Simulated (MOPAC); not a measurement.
# MNDO run of C2H2BrCl (SMILES C=C(Cl)Br)

What is the vertical ionisation energy of C2H2BrCl at MNDO? 

Program for the calculation: MOPAC 23.2.5.

16 further runs of the same task are left out: 16 set aside as unsound or not needed.

## (1) The system as given

C2H2BrCl: 6 atoms, total charge 0, spin state singlet. As SMILES, `C=C(Cl)Br`. Geometry: optimised at MNDO.

Bond lengths: C1–C2 1.338 Å, C2–Cl3 1.743 Å, C2–Br4 1.825 Å, C1–H5 1.090 Å, C1–H6 1.090 Å. Angles: C1–C2–Cl3 122.5°, C1–C2–Br4 124.0°, Cl3–C2–Br4 113.5°, C2–C1–H5 122.8°, C2–C1–H6 123.3°, H5–C1–H6 113.9°.

## (2) The harmonic vibrations at MNDO

Contents of job.mop:

```
MNDO THERMO FORCE SINGLET AUX(PRECISION=6) T=10M THREADS=1
MNDO frequencies
C=C(Cl)Br
C      0.539853 +1     0.229498 +1     0.564361 +1
C     -0.343080 +1    -0.164261 +1    -0.360931 +1
Cl    -1.475185 +1     0.932942 +1    -1.103261 +1
Br    -0.486826 +1    -1.878840 +1    -0.969164 +1
H      1.249441 +1    -0.453185 +1     1.030822 +1
H      0.615788 +1     1.256770 +1     0.919516 +1
```

On the command line:

```sh
$ mopac job.mop
```

job.out:

```text
MOPAC v23.2.5
MNDO CALCULATION RESULTS
[...]
           Empirical Formula: C2 H2 Cl Br  =     6 atoms
      MOLECULAR POINT GROUP   :   Cs
[...]
 DIPOLE           X         Y         Z       TOTAL
 POINT-CHG.    -1.560    -0.606     0.000     1.674
 HYBRID        -0.098     0.150    -0.000     0.179
 SUM           -1.659    -0.456    -0.000     1.720
          GRADIENT NORM =   0.01793
[...]
          ZERO POINT ENERGY      22.135 KCAL/MOL
[...]
 FREQUENCY           228.22         C 1 -- Br4         +17.9% (195.4%)      0.9%
[...]
 FREQUENCY           329.95         C 1 -- C 2         +28.3% (245.6%)      0.0%
[...]
 FREQUENCY          1452.09         C 1 -- H 5         +41.4% ( 58.9%)      0.7%
[...]
 FREQUENCY          1780.12         C 1 -- C 2         +41.1% (101.0%)    100.0%
[...]
 FREQUENCY          3392.26         C 1 -- H 6         +50.2% ( 73.1%)     97.8%
[...]
 FREQUENCY          3423.91         C 1 -- H 5         +50.5% ( 70.7%)     96.1%
[...]
   TEMP. (K)   PARTITION FUNCTION   H.O.F.    ENTHALPY  HEAT CAPACITY ENTROPY
                                   KCAL/MOL   CAL/MOLE    CAL/K/MOL  CAL/K/MOL
 298.00  VIB.     0.2391D+01                   979.3314     7.8495     5.0190
         ROT.     0.1764D+06                   888.2803     2.9808    26.9868
         INT.     0.4218D+06                  1867.6117    10.8304    32.0058
         TRA.     0.1625D+28                  1480.4672     4.9680    40.7483
         TOT.                        9.938    3348.0789    15.7984    72.7541
 200.00  VIB.     0.1456D+01                   351.2878     4.8766     2.5028
         ROT.     0.9697D+05                   596.1613     2.9808    25.7981
[...]
           FORCE CONSTANT IN CARTESIAN COORDINATES (Millidynes/A)
    ATOM   CHEMICAL       X               Y               Z
   NUMBER   SYMBOL  FORCE CONSTANT  FORCE CONSTANT  FORCE CONSTANT
      1       C       14.730771        9.877744        2.297674
      2       C       13.600174        6.921831        1.485990
      3      Cl        2.074321        4.088395        0.168297
      4      Br        1.943553        3.633325        0.146274
      5       H        2.531411        4.736660        0.371402
      6       H        2.575298        4.689097        0.370164
[...]
 * JOB ENDED NORMALLY *
[...]
```

It took 0.08 s on 1 thread of Arm Neoverse V1, shared host.

## (3) The doublet cation: a single-point energy at MNDO

Contents of run.mop:

```
MNDO DOUBLET CHARGE=1 DISP 1SCF AUX(PRECISION=9) THREADS=1


C      0.539853 +1     0.229498 +1     0.564361 +1
C     -0.343080 +1    -0.164261 +1    -0.360931 +1
Cl    -1.475185 +1     0.932942 +1    -1.103261 +1
Br    -0.486826 +1    -1.878840 +1    -0.969164 +1
H      1.249441 +1    -0.453185 +1     1.030822 +1
H      0.615788 +1     1.256770 +1     0.919516 +1
```

On the command line:

```sh
$ mopac run.mop
```

run.out:

```text
MOPAC v23.2.5
MNDO CALCULATION RESULTS
[...]
           Empirical Formula: C2 H2 Cl Br  =     6 atoms
      MOLECULAR POINT GROUP   :   Cs
[...]
     SCF FIELD WAS ACHIEVED
[...]
                              SUM =        243.21457 KCAL/MOL = FINAL HEAT OF FORMATION
          TOTAL ENERGY            =       -975.82227 EV
          ELECTRONIC ENERGY       =      -2261.53387 EV
          CORE-CORE REPULSION     =       1285.71160 EV
          COSMO AREA              =        116.27 SQUARE ANGSTROMS
          COSMO VOLUME            =        103.84 CUBIC ANGSTROMS
          IONIZATION POTENTIAL    =         17.457820 EV
          ALPHA SOMO LUMO (EV)    =        -17.458 -7.545
          BETA  SOMO LUMO (EV)    =        -17.779 -9.757
          NO. OF ALPHA ELECTRONS  =         12
          NO. OF BETA  ELECTRONS  =         11
          MOLECULAR WEIGHT        =        141.3948         POINT GROUP:  Cs
[...]
                             CARTESIAN COORDINATES
   1    C        0.539853000     0.229498000     0.564361000
   2    C       -0.343080000    -0.164261000    -0.360931000
   3   Cl       -1.475185000     0.932942000    -1.103261000
   4   Br       -0.486826000    -1.878840000    -0.969164000
   5    H        1.249441000    -0.453185000     1.030822000
   6    H        0.615788000     1.256770000     0.919516000
           Empirical Formula: C2 H2 Cl Br  =     6 atoms
      MOLECULAR POINT GROUP   :   Cs
[...]
              NET ATOMIC CHARGES AND DIPOLE CONTRIBUTIONS
  ATOM NO.   TYPE          CHARGE      No. of ELECS.   s-Pop       p-Pop
    1          C           0.253469        3.7465     1.26289     2.48364
    2          C           0.062056        3.9379     1.27810     2.65984
    3         Cl           0.146969        6.8530     1.98641     4.86662
    4         Br           0.267794        6.7322     1.98995     4.74226
    5          H           0.133798        0.8662     0.86620
    6          H           0.135914        0.8641     0.86409
 DIPOLE           X         Y         Z       TOTAL
 POINT-CHG.     3.046     2.924     3.626     5.566
 HYBRID         0.030     0.172     0.075     0.190
 SUM            3.076     3.096     3.701     5.722
[...]
                    (S**2)  =    0.754439
[...]
 * JOB ENDED NORMALLY *
[...]
```

It took 0.02 s on 1 thread of Arm Neoverse V1, shared host.

## (4) Outcome

At MNDO:

| quantity | value |
| --- | --- |
| run 2, MNDO: heat of formation | 9.9 kcal/mol |
| run 2, MNDO: lowest harmonic wavenumber | 228 cm⁻¹ |
| run 2, MNDO: highest harmonic wavenumber | 3424 cm⁻¹ |
| run 2, MNDO: zero-point energy | 92.6 kJ/mol |
| doublet cation: total energy | -35.86081 Eh |
| doublet cation: HOMO energy (over α and β) | -17.46 eV |
| doublet cation: LUMO energy (over α and β) | -9.76 eV |
| doublet cation: heat of formation | 243.2 kcal/mol |
| doublet cation: ⟨S²⟩ | 0.754 |
| vertical ionisation energy (to the doublet cation) | 10.116 eV |

What this shows: The vertical ionisation energy comes to 10.12 eV (976 kJ/mol). All 12 modes (run 2, MNDO) are real, so the shape is a minimum at this level.
